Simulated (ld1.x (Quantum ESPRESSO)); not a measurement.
**N: variants of one PAW potential**

Aim: generate and test one potential in full, then change one design choice at a time and see what happens to hardness, ghosts and transferability.

Method: ld1.x (Quantum ESPRESSO) 7.5, PBEsol, scalar-relativistic.

## Step 1: Starting point

The settings as typed:

```json
{
 "element": "nitrogen (N, Z = 7)",
 "type": "PAW",
 "frozen core": "[He]",
 "valence charge": "5",
 "reference configuration": "2s2 2p1 (charge +2)",
 "partial waves": "2s (bound): rcut 0.70, rcutus 0.80 bohr; 2s channel at -1.85 Ry: rcut 0.70, rcutus 0.80 bohr; 2p (bound): rcut 1.25, rcutus 1.50 bohr; 2p channel at -2.1 Ry: rcut 1.25, rcutus 1.50 bohr; 3d channel at 0.45 Ry: rcut 1.00, rcutus 1.20 bohr; 3d channel at 0.9 Ry: rcut 1.00, rcutus 1.20 bohr",
 "local potential": "all-electron potential smoothed inside 0.70 bohr (lloc = -2)",
 "core correction": "not asked for",
 "augmentation charge": "BESSEL, radius 0.65 bohr"
}
```

The outer shells as boxes (Hund's rule for the drawing; the calculation is spin-unpolarised):

```
[He] core
2s [↑↓]
2p [↑ ][  ][  ]
```

An earlier all-electron run gives the scale for the radii.

All-electron outer shells of the reference configuration (PBEsol, scalar-relativistic, ld1.x):

```json
{"shell": "2s", "level (eV)": "-48.96", "outermost node (bohr)": "0.32", "outermost maximum (bohr)": "0.96"}
{"shell": "2p", "level (eV)": "-37.36", "outermost node (bohr)": "–", "outermost maximum (bohr)": "0.86"}
{"shell": "3d", "level (eV)": "-8.00", "outermost node (bohr)": "–", "outermost maximum (bohr)": "3.09"}
{"shell": "4f", "level (eV)": "-3.53", "outermost node (bohr)": "–", "outermost maximum (bohr)": "7.33"}
```

## Step 2: Generation of the first potential

File N.in:

```
 &input
   title='N', zed=7., rel=1, dft='PBESOL', iswitch=3,
   config='[He] 2s2 2p1 3d-2',
   nld=3, rlderiv=1.65, eminld=-6.0, emaxld=5.0, deld=0.02
 /
 &inputp
   pseudotype=3, lpaw=.true., tm=.true., lloc=-2, rcloc=0.70,
   nlcc=.false.,
   which_augfun='BESSEL', rmatch_augfun=0.65,
   file_pseudopw='N.UPF', file_wfcaegen='ae.wfc', file_wfcncgen='nc.wfc', file_beta='beta', file_chi='chi', file_wfcusgen='us.wfc'
 /
6
2S  1  0   2.00   0.00  0.70  0.80  0.0
2S  1  0   0.00  -1.85  0.70  0.80  0.0
2P  2  1   1.00   0.00  1.25  1.50  0.0
2P  2  1   0.00  -2.10  1.25  1.50  0.0
3D  3  2  -2.00   0.45  1.00  1.20  0.0
3D  3  2  -2.00   0.90  1.00  1.20  0.0
 &test
   configts(1)='2s2 2p1'
 /
```

Command:

```
$ ld1.x < N.in > N.out
```

What the program wrote to N.out (without the banner and most projector matrices):

```text
     Program LD1 v.7.5
     --------------------------- All-electron run ----------------------------

     N
     scalar relativistic calculation

     atomic number is  7.00
     dft =PBESOL   lsd =0 sic =0 latt =0  beta=0.20 tr2=1.0E-14
     Exchange-correlation= PBESOL
                           (   1   4  10   8   0   0   0)
     mesh =1085 r(mesh) =  99.89202 a.u. xmin = -7.00 dx = 0.01250
     1 Ry =  13.60569312 eV, c = 137.03599908

     n l     nl                  e(Ry)          e(Ha)          e(eV)
     1 0     1S 1( 2.00)       -31.0283       -15.5141      -422.1609
     2 0     2S 1( 2.00)        -3.5986        -1.7993       -48.9616
     2 1     2P 1( 1.00)        -2.7462        -1.3731       -37.3639

     final scf error:  2.4E-15 reached in  14 iterations

     Etot =    -105.377725 Ry,     -52.688862 Ha,   -1433.736988 eV

     Ekin =     105.219398 Ry,      52.609699 Ha,    1431.582834 eV
     Encl =    -236.214902 Ry,    -118.107451 Ha,   -3213.867470 eV
     Eh   =      36.612480 Ry,      18.306240 Ha,     498.138162 eV
     Exc  =     -10.994700 Ry,      -5.497350 Ha,    -149.590514 eV

     normalization and overlap integrals

     s(1S/1S) =  1.000000  <r> =   0.2299  <r2> =    0.0715  r(max) =   0.1483
     s(2S/2S) =  1.000000  <r> =   1.1731  <r2> =    1.6289  r(max) =   0.9551
     s(2P/2P) =  1.000000  <r> =   1.1392  <r2> =    1.6063  r(max) =   0.8642

     ------------------------ End of All-electron run ------------------------

     --------------------- Generating PAW atomic setup --------------------

      Generating local potential from pseudized AE potential:
      Matching radius rcloc =   0.7000
      Enforcing V''(0)=0 (lloc=-2)

      Local pseudo, rcloc= 0.708 Estimated cut-off energy=    57.70 Ry

      Computing core charge for PAW:

       r > 0.45 : true rho core
       r < 0.45 : rho core = a sin(br)/r    a=   5.88  b=   5.87

      Integrated core pseudo-charge :   0.62
      Wfc-us  2S rcutus= 0.802  Estimated cut-off energy=    65.90 Ry
      Wfc-us  2S rcutus= 0.802  Estimated cut-off energy=    68.35 Ry
      Wfc-us  2P rcutus= 1.498  Estimated cut-off energy=    35.54 Ry
      Wfc-us  2P rcutus= 1.498  Estimated cut-off energy=    39.54 Ry
      Wfc-us  3D rcutus= 1.196  Estimated cut-off energy=    73.71 Ry
      Wfc-us  3D rcutus= 1.196  Estimated cut-off energy=    74.22 Ry

     Required augmentation: BESSEL   radius:    0.650000
     Suggested rho cutoff for augmentation: 230.40 Ry

     Estimated PAW energy =  -24.070002 Ryd

     The PAW screened D coefficients
     1.36519     1.50493     0.00000     0.00000     0.00000     0.00000
     1.50493     1.65679     0.00000     0.00000     0.00000     0.00000
     0.00000     0.00000    -0.91936    -0.54742     0.00000     0.00000
     0.00000     0.00000    -0.54742    -0.32205     0.00000     0.00000
     0.00000     0.00000     0.00000     0.00000    -0.01979    -0.02100
     0.00000     0.00000     0.00000     0.00000    -0.02100    -0.02214

     The PAW descreened D coefficients (US)
     1.40449     1.51260     0.00000     0.00000     0.00000     0.00000
     1.51260     1.62770     0.00000     0.00000     0.00000     0.00000
     0.00000     0.00000     2.08218     1.37530     0.00000     0.00000
     0.00000     0.00000     1.37530     0.90683     0.00000     0.00000
     0.00000     0.00000     0.00000     0.00000    -0.06570    -0.06471
     0.00000     0.00000     0.00000     0.00000    -0.06471    -0.06353

     ------------------- End of pseudopotential generation -------------------

     [... the all-electron block is printed once more ...]


     Computing logarithmic derivative in   1.64520
     Computing logarithmic derivative in   1.64520
     Computing the partial wave expansion
     R is outside the sphere for l=    0 j= 0.00
     R is outside the sphere for l=    0 j= 0.00
     R is outside the sphere for l=    1 j= 0.00
     R is outside the sphere for l=    1 j= 0.00
     R is outside the sphere for l=    2 j= 0.00
     R is outside the sphere for l=    2 j= 0.00

     ---------------------- Testing the pseudopotential ----------------------

     N
     scalar relativistic calculation

     atomic number is  7.00   valence charge is  5.00
     dft = SLA  PW   PSX  PSC   lsd =0 sic =0 latt =0  beta=0.20 tr2=1.0E-14
     mesh =1085 r(mesh) =  99.89202 xmin = -7.00 dx = 0.01250

     n l     nl             e AE (Ry)        e PS (Ry)    De AE-PS (Ry)
     1 0     2S   1( 2.00)       -3.59861       -3.59865        0.00004
     2 1     2P   1( 1.00)       -2.74620       -2.74620        0.00001

     eps = 4.6E-15  iter =  4

     Etot =    -105.377725 Ry,     -52.688862 Ha,   -1433.736988 eV
     Etotps =   -24.070072 Ry,     -12.035036 Ha,    -327.490016 eV

     Ekin =      17.256102 Ry,       8.628051 Ha,     234.781233 eV
     Encl =     -37.356858 Ry,     -18.678429 Ha,    -508.265946 eV
     Ehrt =       7.025378 Ry,       3.512689 Ha,      95.585141 eV
     Ecxc =     -10.994695 Ry,      -5.497347 Ha,    -149.590444 eV

     ---------------------- End of pseudopotential test ----------------------
```

It took 4.9 s on 1 thread, shared host. This counts the later configuration tests of the new file too.

Partial waves on a coarse radial grid (AE all-electron, PS pseudo):

```
r (bohr)    2s AE   2s PS
   0.075  -0.3932  0.0638
   0.150  -0.4150  0.1328
   0.225  -0.2660  0.2112
   0.300  -0.0515  0.3009
   0.375   0.1730  0.4013
   0.450   0.3797  0.5090
   0.525   0.5566  0.6184
   0.600   0.6995  0.7223
   0.675   0.8083  0.8136
   0.750   0.8853  0.8856
   0.825   0.9342  0.9342
   0.900   0.9592  0.9592
   0.975   0.9642  0.9642
   1.050   0.9532  0.9532
   1.125   0.9298  0.9298
   1.200   0.8968  0.8968
   1.275   0.8569  0.8569
   1.350   0.8123  0.8123
   1.425   0.7647  0.7647
   1.500   0.7157  0.7157
   1.575   0.6664  0.6664
   1.650   0.6176  0.6176
   1.725   0.5701  0.5701
   1.800   0.5243  0.5243
   1.875   0.4807  0.4807
   1.950   0.4395  0.4395
```

## Step 3: Transferability test

File N.test.in:

```
 &input
   title='N', zed=7., rel=1, dft='PBESOL', iswitch=2,
   config='[He] 2s2 2p1 3d-2'
 /
 &test
   file_pseudo='N.UPF', nconf=8,
   configts(1)='2s2 2p1',
   configts(2)='2s2 2p3',
   configts(3)='2s2 2p2',
   configts(4)='2s2 2p0',
   configts(5)='2s1 2p4',
   configts(6)='2s2 2p2.5',
   configts(7)='2s1 2p0',
   configts(8)='2s2 2p3.3'
 /
```

Command:

```
$ ld1.x < N.test.in > N.test.out
```

N.test.out, the pseudopotential blocks, each with the warnings that came before it:

```text
     ---------------------- Testing the pseudopotential ----------------------

     N
     scalar relativistic calculation

     atomic number is  7.00   valence charge is  5.00
     dft =SLA  PW   PSX  PSC   lsd =0 sic =0 latt =0  beta=0.20 tr2=1.0E-14
     mesh =1085 r(mesh) =  99.89202 xmin = -7.00 dx = 0.01250

     n l     nl             e AE (Ry)        e PS (Ry)    De AE-PS (Ry)
     1 0     2S   1( 2.00)       -3.59861       -3.59865        0.00004
     2 1     2P   1( 1.00)       -2.74620       -2.74620        0.00001

     eps = 4.1E-15  iter =  4

     Etot =    -105.377725 Ry,     -52.688863 Ha,   -1433.736992 eV
     Etotps =   -24.070072 Ry,     -12.035036 Ha,    -327.490016 eV

     Ekin =      17.256102 Ry,       8.628051 Ha,     234.781234 eV
     Encl =     -37.356858 Ry,     -18.678429 Ha,    -508.265946 eV
     Ehrt =       7.025378 Ry,       3.512689 Ha,      95.585141 eV
     Ecxc =     -10.994695 Ry,      -5.497347 Ha,    -149.590444 eV

     ---------------------- End of pseudopotential test ----------------------

     ---------------------- Testing the pseudopotential ----------------------

     N
     [...]
     n l     nl             e AE (Ry)        e PS (Ry)    De AE-PS (Ry)
     1 0     2S   1( 2.00)       -1.35647       -1.35686        0.00039
     2 1     2P   1( 3.00)       -0.51714       -0.51705       -0.00009

     eps = 3.4E-15  iter = 12

     Etot =    -108.483644 Ry,     -54.241822 Ha,   -1475.995173 eV
     Etotps =   -27.175711 Ry,     -13.587855 Ha,    -369.744381 eV
     dEtot_ae =      -3.105919 Ry
     dEtot_ps =      -3.105639 Ry,   Delta E=      -0.000280 Ry

     [...]
     ---------------------- End of pseudopotential test ----------------------

     ---------------------- Testing the pseudopotential ----------------------

     N
     [...]
     n l     nl             e AE (Ry)        e PS (Ry)    De AE-PS (Ry)
     1 0     2S   1( 2.00)       -2.37440       -2.37450        0.00011
     2 1     2P   1( 2.00)       -1.51394       -1.51369       -0.00025

     eps = 2.4E-17  iter =  9

     Etot =    -107.489880 Ry,     -53.744940 Ha,   -1462.474315 eV
     Etotps =   -26.182108 Ry,     -13.091054 Ha,    -356.225725 eV
     dEtot_ae =      -2.112154 Ry
     dEtot_ps =      -2.112036 Ry,   Delta E=      -0.000119 Ry

     [...]
     ---------------------- End of pseudopotential test ----------------------

     Warning: convergence not achieved
     ---------------------- Testing the pseudopotential ----------------------

     N
     [...]
     n l     nl             e AE (Ry)        e PS (Ry)    De AE-PS (Ry)
     1 0     2S   1( 2.00)       -4.98722       -4.98796        0.00074
     2 1     2P   1( 0.00)       -4.17580       -4.17623        0.00042

     eps = 3.6E-13  iter =201

     Etot =    -101.931767 Ry,     -50.965884 Ha,   -1386.852346 eV
     Etotps =   -20.623828 Ry,     -10.311914 Ha,    -280.601469 eV
     dEtot_ae =       3.445958 Ry
     dEtot_ps =       3.446245 Ry,   Delta E=      -0.000287 Ry

     [...]
     ---------------------- End of pseudopotential test ----------------------

     ---------------------- Testing the pseudopotential ----------------------

     N
     [...]
     n l     nl             e AE (Ry)        e PS (Ry)    De AE-PS (Ry)
     1 0     2S   1( 1.00)       -1.38978       -1.39025        0.00047
     2 1     2P   1( 4.00)       -0.54835       -0.54824       -0.00011

     eps = 3.9E-15  iter = 13

     Etot =    -107.643238 Ry,     -53.821619 Ha,   -1464.560865 eV
     Etotps =   -26.334746 Ry,     -13.167373 Ha,    -358.302471 eV
     dEtot_ae =      -2.265513 Ry
     dEtot_ps =      -2.264674 Ry,   Delta E=      -0.000839 Ry

     [...]
     ---------------------- End of pseudopotential test ----------------------

     ---------------------- Testing the pseudopotential ----------------------

     N
     [...]
     n l     nl             e AE (Ry)        e PS (Ry)    De AE-PS (Ry)
     1 0     2S   1( 2.00)       -1.83603       -1.83627        0.00025
     2 1     2P   1( 2.50)       -0.98296       -0.98276       -0.00020

     eps = 5.6E-15  iter =  9

     Etot =    -108.111540 Ry,     -54.055770 Ha,   -1470.932442 eV
     Etotps =   -26.803670 Ry,     -13.401835 Ha,    -364.682503 eV
     dEtot_ae =      -2.733815 Ry
     dEtot_ps =      -2.733597 Ry,   Delta E=      -0.000218 Ry

     [...]
     ---------------------- End of pseudopotential test ----------------------

     Warning: convergence not achieved
     ---------------------- Testing the pseudopotential ----------------------

     N
     [...]
     n l     nl             e AE (Ry)        e PS (Ry)    De AE-PS (Ry)
     1 0     2S   1( 1.00)       -6.41075       -6.41202        0.00127
     2 1     2P   1( 0.00)       -5.66962       -5.67016        0.00054

     eps = 4.9E-13  iter =201

     Etot =     -96.234359 Ry,     -48.117179 Ha,   -1309.335152 eV
     Etotps =   -14.925264 Ry,      -7.462632 Ha,    -203.068562 eV
     dEtot_ae =       9.143367 Ry
     dEtot_ps =       9.144808 Ry,   Delta E=      -0.001442 Ry

     [...]
     ---------------------- End of pseudopotential test ----------------------

     ---------------------- Testing the pseudopotential ----------------------

     N
     [...]
     n l     nl             e AE (Ry)        e PS (Ry)    De AE-PS (Ry)
     1 0     2S   1( 2.00)       -1.10263       -1.10309        0.00046
     2 1     2P   1( 3.30)       -0.27380       -0.27378       -0.00002

     eps = 9.9E-15  iter = 14

     Etot =    -108.601532 Ry,     -54.300766 Ha,   -1477.599118 eV
     Etotps =   -27.293587 Ry,     -13.646794 Ha,    -371.348170 eV
     dEtot_ae =      -3.223807 Ry
     dEtot_ps =      -3.223515 Ry,   Delta E=      -0.000292 Ry

     [...]
     ---------------------- End of pseudopotential test ----------------------
```

The tests as a table, with energies relative to 2s2 2p1. A star marks tests that logged a warning. The frozen-core shift comes from a second all-electron run, not shown, with the core orbitals held at their reference shape; it is that run's ΔE less the relaxed one.

| valence configuration | charge | ΔE all-electron (eV) | error AE − PS (meV) | frozen-core shift (meV) |
| --- | --- | --- | --- | --- |
| 2s2 2p3 | 0 | -42.258 | -3.8 | +2.2 |
| 2s2 2p2 | +1 | -28.737 | -1.6 | +1.2 |
| 2s2 2p0 * | +3 | 46.885 | -3.9 | +4.3 |
| 2s1 2p4 | 0 | -30.824 | -11 | +1.9 |
| 2s2 2p2.5 | +0.5 | -37.195 | -3.0 | +1.8 |
| 2s1 2p0 * | +4 | 124.402 | -20 | +25 |
| 2s2 2p3.3 | -0.3 | -43.862 | -4.0 | +2.3 |

## Step 4: Does it scatter like the atom?

Taken from the files of the generation run. The phase is arctan(r·u′/u) with u = r·R, unwrapped, with energies in Ry. A pole is an energy at which the radial function vanishes at the test radius. The pseudo phase is shifted by a multiple of π to meet the all-electron one at the reference energy. Levels narrower than the energy grid can be missing from the poles. Left out: d, where the overlap operator is not positive , so their phases aren't trusted. The last column is the largest difference on the grid between −1 and +1 Ry.

| channel | radius (bohr) | reference (Ry) | poles AE | poles PS | window around the reference with phases within 0.05 rad (Ry) | largest difference near zero (rad) |
| --- | --- | --- | --- | --- | --- | --- |
| s | 1.65 | -3.60 | -2.10 | -2.10 | the whole range | 0.000 |
| p | 1.65 | -2.75 | -1.55 | -1.55 | below 3.0 | 0.001 |

Phases (rad) along the scan:

```csv
E (Ry),p AE,p PS,s AE,s PS
-6.00,1.217,1.217,1.105,1.105
-5.48,1.176,1.175,0.999,0.999
-4.96,1.114,1.114,0.789,0.789
-4.44,1.012,1.012,0.281,0.281
-3.92,0.805,0.805,-0.644,-0.644
-3.40,0.257,0.257,-1.189,-1.189
-2.88,-0.777,-0.777,-1.414,-1.413
-2.36,-1.299,-1.299,-1.530,-1.530
-1.84,-1.504,-1.504,-1.605,-1.605
-1.32,-1.614,-1.614,-1.659,-1.659
-0.80,-1.689,-1.690,-1.705,-1.705
-0.28,-1.751,-1.752,-1.747,-1.747
0.24,-1.810,-1.811,-1.789,-1.789
0.76,-1.874,-1.876,-1.834,-1.835
1.28,-1.951,-1.955,-1.887,-1.887
1.80,-2.054,-2.062,-1.952,-1.952
2.32,-2.207,-2.224,-2.038,-2.039
2.84,-2.456,-2.496,-2.161,-2.164
3.36,-2.874,-2.962,-2.351,-2.358
3.88,-3.429,-3.546,-2.660,-2.674
4.40,-3.878,-3.974,-3.121,-3.144
4.92,-4.149,-4.220,-3.610,-3.635
```

## Step 5: Plane-wave convergence, by spherical Bessel functions

A separate test, outside the generator: the pseudo-atom's Hamiltonian at the reference potential is diagonalised in spherical Bessel functions j_l(qr) that vanish at 20 bohr, with q² up to the cutoff.

No cutoffs are read. The overlap operator is not positive in d (lowest eigenvalue -0.346), so the test is not defined there. The ghost test is not conclusive.

## Step 6: Now with waves 3d channel at 0.45 Ry: rcut 1.00, rcutus 1.14 bohr; 3d channel at 0.9 Ry: rcut …

In full, the change is: waves 3d channel at 0.45 Ry: rcut 1.00, rcutus 1.14 bohr; 3d channel at 0.9 Ry: rcut 1.00, rcutus 1.14 bohr.

Changes to N.in since step 2:

```diff
@@ -16,4 +16,4 @@
 2P  2  1   0.00  -2.10  1.25  1.50  0.0
-3D  3  2  -2.00   0.45  1.00  1.20  0.0
-3D  3  2  -2.00   0.90  1.00  1.20  0.0
+3D  3  2  -2.00   0.45  1.00  1.14  0.0
+3D  3  2  -2.00   0.90  1.00  1.14  0.0
  &test
```

Command:

```
$ ld1.x < N.in > N.out
```

What the program wrote to N.out (without the banner and most projector matrices):

```text
     Program LD1 v.7.5
     [... all-electron run as in step 2 ...]


     --------------------- Generating PAW atomic setup --------------------

      Generating local potential from pseudized AE potential:
      Matching radius rcloc =   0.7000
      Enforcing V''(0)=0 (lloc=-2)

      Local pseudo, rcloc= 0.708 Estimated cut-off energy=    57.70 Ry

      Computing core charge for PAW:

       r > 0.45 : true rho core
       r < 0.45 : rho core = a sin(br)/r    a=   5.88  b=   5.87

      Integrated core pseudo-charge :   0.62
      Wfc-us  2S rcutus= 0.802  Estimated cut-off energy=    65.90 Ry
      Wfc-us  2S rcutus= 0.802  Estimated cut-off energy=    68.35 Ry
      Wfc-us  2P rcutus= 1.498  Estimated cut-off energy=    35.54 Ry
      Wfc-us  2P rcutus= 1.498  Estimated cut-off energy=    39.54 Ry
      Wfc-us  3D rcutus= 1.138  Estimated cut-off energy=    81.13 Ry
      Wfc-us  3D rcutus= 1.138  Estimated cut-off energy=    81.62 Ry

     Required augmentation: BESSEL   radius:    0.650000
     Suggested rho cutoff for augmentation: 230.40 Ry

     Estimated PAW energy =  -24.070002 Ryd

     The PAW screened D coefficients
     1.36519     1.50493     0.00000     0.00000     0.00000     0.00000
     1.50493     1.65679     0.00000     0.00000     0.00000     0.00000
     0.00000     0.00000    -0.91936    -0.54742     0.00000     0.00000
     0.00000     0.00000    -0.54742    -0.32205     0.00000     0.00000
     0.00000     0.00000     0.00000     0.00000    -0.02431    -0.02562
     0.00000     0.00000     0.00000     0.00000    -0.02562    -0.02687

     The PAW descreened D coefficients (US)
     1.40449     1.51260     0.00000     0.00000     0.00000     0.00000
     1.51260     1.62770     0.00000     0.00000     0.00000     0.00000
     0.00000     0.00000     2.08218     1.37530     0.00000     0.00000
     0.00000     0.00000     1.37530     0.90683     0.00000     0.00000
     0.00000     0.00000     0.00000     0.00000    -0.07116    -0.07070
     0.00000     0.00000     0.00000     0.00000    -0.07070    -0.07011

     ------------------- End of pseudopotential generation -------------------

     [... all-electron run as in step 2 ...]


     Computing logarithmic derivative in   1.64520
     Computing logarithmic derivative in   1.64520
     Computing the partial wave expansion
     R is outside the sphere for l=    0 j= 0.00
     R is outside the sphere for l=    0 j= 0.00
     R is outside the sphere for l=    1 j= 0.00
     R is outside the sphere for l=    1 j= 0.00
     R is outside the sphere for l=    2 j= 0.00
     R is outside the sphere for l=    2 j= 0.00

     ---------------------- Testing the pseudopotential ----------------------

     N
     scalar relativistic calculation

     atomic number is  7.00   valence charge is  5.00
     dft = SLA  PW   PSX  PSC   lsd =0 sic =0 latt =0  beta=0.20 tr2=1.0E-14
     mesh =1085 r(mesh) =  99.89202 xmin = -7.00 dx = 0.01250

     n l     nl             e AE (Ry)        e PS (Ry)    De AE-PS (Ry)
     1 0     2S   1( 2.00)       -3.59861       -3.59865        0.00004
     2 1     2P   1( 1.00)       -2.74620       -2.74620        0.00001

     eps = 4.6E-15  iter =  4

     Etot =    -105.377725 Ry,     -52.688862 Ha,   -1433.736988 eV
     Etotps =   -24.070072 Ry,     -12.035036 Ha,    -327.490016 eV

     Ekin =      17.256102 Ry,       8.628051 Ha,     234.781233 eV
     Encl =     -37.356858 Ry,     -18.678429 Ha,    -508.265946 eV
     Ehrt =       7.025378 Ry,       3.512689 Ha,      95.585141 eV
     Ecxc =     -10.994695 Ry,      -5.497347 Ha,    -149.590444 eV

     ---------------------- End of pseudopotential test ----------------------
```

It took 2.7 s on 1 thread, shared host. (Generation and the later configuration tests together.)

The test run was repeated on this file; only its results are given.

The tests as a table, with energies relative to 2s2 2p1. A star marks tests that logged a warning.

| valence configuration | charge | ΔE all-electron (eV) | error AE − PS (meV) |
| --- | --- | --- | --- |
| 2s2 2p3 | 0 | -42.258 | -3.8 |
| 2s2 2p2 | +1 | -28.737 | -1.6 |
| 2s2 2p0 * | +3 | 46.885 | -3.9 |
| 2s1 2p4 | 0 | -30.824 | -11 |
| 2s2 2p2.5 | +0.5 | -37.195 | -3.0 |
| 2s1 2p0 * | +4 | 124.402 | -20 |
| 2s2 2p3.3 | -0.3 | -43.862 | -4.0 |

With this change the loose cutoff is 50 Ry, the largest test error stays at -20 meV, there is no bound ghost and the overlap operator is now positive definite.

(Continued in part 2 of 2.)
